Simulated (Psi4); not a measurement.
**HfHCl3O (SMILES Cl[Hf](Cl)(Cl)O): PBE0/def2-SVP (core potential)**

Aim: the vertical ionisation energy of HfHCl3O at PBE0/def2-SVP (core potential), from 2 runs. 

The calculation is run with Psi4 1.11.

19 further runs of the same task are left out: 19 that didn't finish. Runs told in other sessions of the task aren't counted.

## Step 1: Starting point

HfHCl3O has 6 atoms, charge 0, and is taken as a singlet. SMILES: `Cl[Hf](Cl)(Cl)O`. The shape is that of a PBE0-D4/def2-TZVP optimisation.

Bond lengths: Cl1–Hf2 2.337 Å, Hf2–Cl3 2.337 Å, Hf2–Cl4 2.337 Å, Hf2–O5 1.881 Å, O5–H6 0.953 Å. Angles: Cl1–Hf2–Cl3 109.7°, Cl1–Hf2–Cl4 109.7°, Cl1–Hf2–O5 109.2°, Cl3–Hf2–Cl4 109.7°, Cl3–Hf2–O5 109.2°, Cl4–Hf2–O5 109.2°, Hf2–O5–H6 179.9°.

## Step 2: Energy and gradient at PBE0/def2-SVP (core potential)

Input file job.py:

```python
import psi4

psi4.set_memory(2200000000)
psi4.set_num_threads(1)
psi4.set_output_file('cl3hhfo.out', False)

m = psi4.geometry("""
Cl     0.876760    -0.101050    -2.336560
Hf    -0.022850    -0.350510    -0.194310
Cl    -2.262380    -0.999350    -0.349730
Cl     1.185990    -1.965090     0.985740
O      0.084060     1.291990     0.717110
H      0.138420     2.124020     1.177740
symmetry c1
""")

options = {'basis': 'def2-SVP', 'puream': True, 'e_convergence': 1e-09, 'd_convergence': 1e-08, 'scf_type': 'pk', 'dft_radial_points': 99, 'dft_spherical_points': 590}
psi4.set_options(options)

e_tot, wfn = psi4.gradient("PBE0", molecule=m, return_wfn=True)
psi4.oeprop(wfn, "MAYER_INDICES", "LOWDIN_CHARGES", "WIBERG_LOWDIN_INDICES")
print('gradient / Eh bohr^-1')
print(e_tot.np.round(6))
print(f'energy = {wfn.energy():.10f} Eh')
```

On the command line:

```
$ python job.py
```

cl3hhfo.out:

```text
[...]
    !!!  WARNING: ECP capability is in beta. Please check occupations closely.  !!!
[...]
  Running in c1 symmetry.
[...]
  Nuclear repulsion =  361.304236897644159
[...]
  Multiplicity = 1
[...]
  Nalpha       = 36
  Nbeta        = 36
[...]
    Number of basis functions: 105
[...]
   @RKS iter   1: -1503.50067138128202   -4.16555e-01   7.03532e-03 ADIIS/DIIS
[...]
   @RKS iter  12: -1503.72365455170439   -4.09273e-12   4.72153e-09 DIIS
[...]
    Orbital Energies [Eh]
    ---------------------
    Doubly Occupied:
       1A   -101.681962     2A   -101.681934     3A   -101.681930
       4A    -19.251426     5A     -9.534066     6A     -9.534053
       7A     -9.534048     8A     -7.270435     9A     -7.270422
      10A     -7.270417    11A     -7.268113    12A     -7.268108
      13A     -7.268088    14A     -7.267865    15A     -7.267861
      16A     -7.267857    17A     -2.561397    18A     -1.407752
      19A     -1.396273    20A     -1.396273    21A     -1.015684
      22A     -0.837950    23A     -0.828127    24A     -0.828124
      25A     -0.565059    26A     -0.411283    27A     -0.409030
      28A     -0.409030    29A     -0.388916    30A     -0.388912
      31A     -0.365540    32A     -0.365539    33A     -0.361758
      34A     -0.346071    35A     -0.346068    36A     -0.340868
[...]
  @RKS Final Energy: -1503.72365455170439
   => Energetics <=
    Nuclear Repulsion Energy =            361.3042368976441594
    One-Electron Energy =               -2810.4324850193961538
    Two-Electron Energy =                1020.4377747687037754
    DFT Exchange-Correlation Energy =     -75.0331811986558819
    Empirical Dispersion Energy =           0.0000000000000000
    VV10 Nonlocal Energy =                  0.0000000000000000
    Total Energy =                      -1503.7236545517043851
[...]
 Multipole Moments:
 ------------------------------------------------------------------------------------
     Multipole            Electronic (a.u.)      Nuclear  (a.u.)        Total (a.u.)
 ------------------------------------------------------------------------------------
 L = 1.  Multiply by 2.5417464519 to convert [e a0] to [Debye]
 Dipole X            :          1.1359341           -1.0679408            0.0679933
 Dipole Y            :         17.4564335          -16.4137509            1.0426826
 Dipole Z            :          9.6885945           -9.1107516            0.5778430
 Magnitude           :                                                    1.1940321
[...]
  -Total Gradient:
     Atom            X                  Y                   Z
    ------   -----------------  -----------------  -----------------
       1       -0.001301892791    -0.000586795769     0.002983783535
       2        0.000084431671     0.001347070634     0.000752486629
       3        0.003247752987     0.000723735266     0.000098816091
       4       -0.001777719228     0.002138077399    -0.001826075056
       5        0.000028921554     0.000471687428     0.000264136185
       6       -0.000268134070    -0.004124964722    -0.002291203977
[...]
```

On the terminal:

```text
gradient / Eh bohr^-1
[[-1.302e-03 -5.870e-04  2.984e-03]
 [ 8.400e-05  1.347e-03  7.520e-04]
 [ 3.248e-03  7.240e-04  9.900e-05]
 [-1.778e-03  2.138e-03 -1.826e-03]
 [ 2.900e-05  4.720e-04  2.640e-04]
 [-2.680e-04 -4.125e-03 -2.291e-03]]
energy = -1503.7236545517 Eh
```

It took 17 s on 1 thread of Intel Xeon 6975P-C (Granite Rapids), shared host; peak memory 0.79 GiB.

## Step 3: The doublet cation: the energy at UPBE0/def2-SVP (core potential)

Input file input.inp:

```
memory 2.2 GB

molecule {
  1 2
  Cl
  Hf 1 2.336828
  Cl 2 2.336802 1 109.73163
  Cl 2 2.33681 3 109.72529 1 -120.63448
  O 2 1.881468 3 109.21241 4 -119.68612
  H 5 0.95258 1 140.16196 2 -179.98239
  units angstrom
  symmetry c1
}

set {
  basis                def2-SVP
  reference            uks
  puream               true
  e_convergence        1e-09
  d_convergence        1e-08
  scf_type             pk
  dft_radial_points    99
  dft_spherical_points 590
  maxiter              100
}

energy('pbe0')
```

On the command line:

```
$ psi4 input.inp input.out -n 1
```

input.out:

```text
[...]
    !!!  WARNING: ECP capability is in beta. Please check occupations closely.  !!!
[...]
  Running in c1 symmetry.
[...]
  Nuclear repulsion =  361.304223892507252
[...]
  Multiplicity = 2
[...]
  Nalpha       = 36
  Nbeta        = 35
[...]
    Number of basis functions: 105
[...]
   @UKS iter   1: -1503.09765226916375   -8.16628e-02   6.81548e-03 DIIS/ADIIS
[...]
   @UKS iter  30: -1503.30923592523686   -5.68434e-12   6.41576e-09 DIIS
[...]
   @S^2 Observed:                7.612397224E-01
[...]
    Orbital Energies [Eh]
    ---------------------
    Alpha Occupied:
       1A   -101.918043     2A   -101.918016     3A   -101.918007
       4A    -19.426813     5A     -9.769188     6A     -9.769173
       7A     -9.769165     8A     -7.509690     9A     -7.509679
      10A     -7.509660    11A     -7.503475    12A     -7.503460
      13A     -7.503453    14A     -7.500477    15A     -7.500467
      16A     -7.500459    17A     -2.760046    18A     -1.603693
      19A     -1.596695    20A     -1.596694    21A     -1.185881
      22A     -1.067741    23A     -1.058331    24A     -1.058321
      25A     -0.737437    26A     -0.624626    27A     -0.611596
      28A     -0.611592    29A     -0.602917    30A     -0.602907
      31A     -0.578916    32A     -0.577264    33A     -0.577261
      34A     -0.573983    35A     -0.550847    36A     -0.550841
[...]
  @UKS Final Energy: -1503.30923592523686
   => Energetics <=
    Nuclear Repulsion Energy =            361.3042238925072525
    One-Electron Energy =               -2794.8778599725214917
    Two-Electron Energy =                1005.0150264204543191
    DFT Exchange-Correlation Energy =     -74.7506262656767291
    Empirical Dispersion Energy =           0.0000000000000000
    VV10 Nonlocal Energy =                  0.0000000000000000
    Total Energy =                      -1503.3092359252366350
  UHF NO Occupations:
  HONO-2 :   34  A 1.9974545
  HONO-1 :   35  A 1.9974538
[...]
 Multipole Moments:
 ------------------------------------------------------------------------------------
     Multipole            Electronic (a.u.)      Nuclear  (a.u.)        Total (a.u.)
 ------------------------------------------------------------------------------------
 L = 1.  Multiply by 2.5417464519 to convert [e a0] to [Debye]
 Dipole X            :        -15.8775578           15.4255060           -0.4520518
 Dipole Y            :          9.0502273           -8.7926107            0.2576166
 Dipole Z            :          6.3695393           -6.1888213            0.1807180
 Magnitude           :                                                    0.5507959
[...]
```

Run time: 31 s. Hardware: 1 thread of Intel Xeon 6975P-C (Granite Rapids), shared host; peak memory 0.79 GiB.

## Step 4: What came out

Level: PBE0/def2-SVP (core potential).

```
                                          quantity           value
                     singlet HfHCl3O: total energy  -1503.72365 Eh
                    singlet HfHCl3O: dipole moment          3.03 D
                      singlet HfHCl3O: HOMO energy        -9.28 eV
                      singlet HfHCl3O: LUMO energy        -1.36 eV
                    singlet HfHCl3O: HOMO–LUMO gap         7.92 eV
         singlet HfHCl3O: largest force on an atom      0.243 eV/Å
                      doublet cation: total energy  -1503.30924 Eh
doublet cation: HOMO energy (highest over α and β)       -14.79 eV
 doublet cation: LUMO energy (lowest over α and β)       -13.27 eV
                              doublet cation: ⟨S²⟩           0.761
vertical ionisation energy (to the doublet cation)       11.277 eV
```

**Reading.** Removing an electron at fixed nuclei costs 11.28 eV (1088 kJ/mol). −ε(HOMO) before ionisation, 9.28 eV, is 2.00 eV below this ionisation energy.
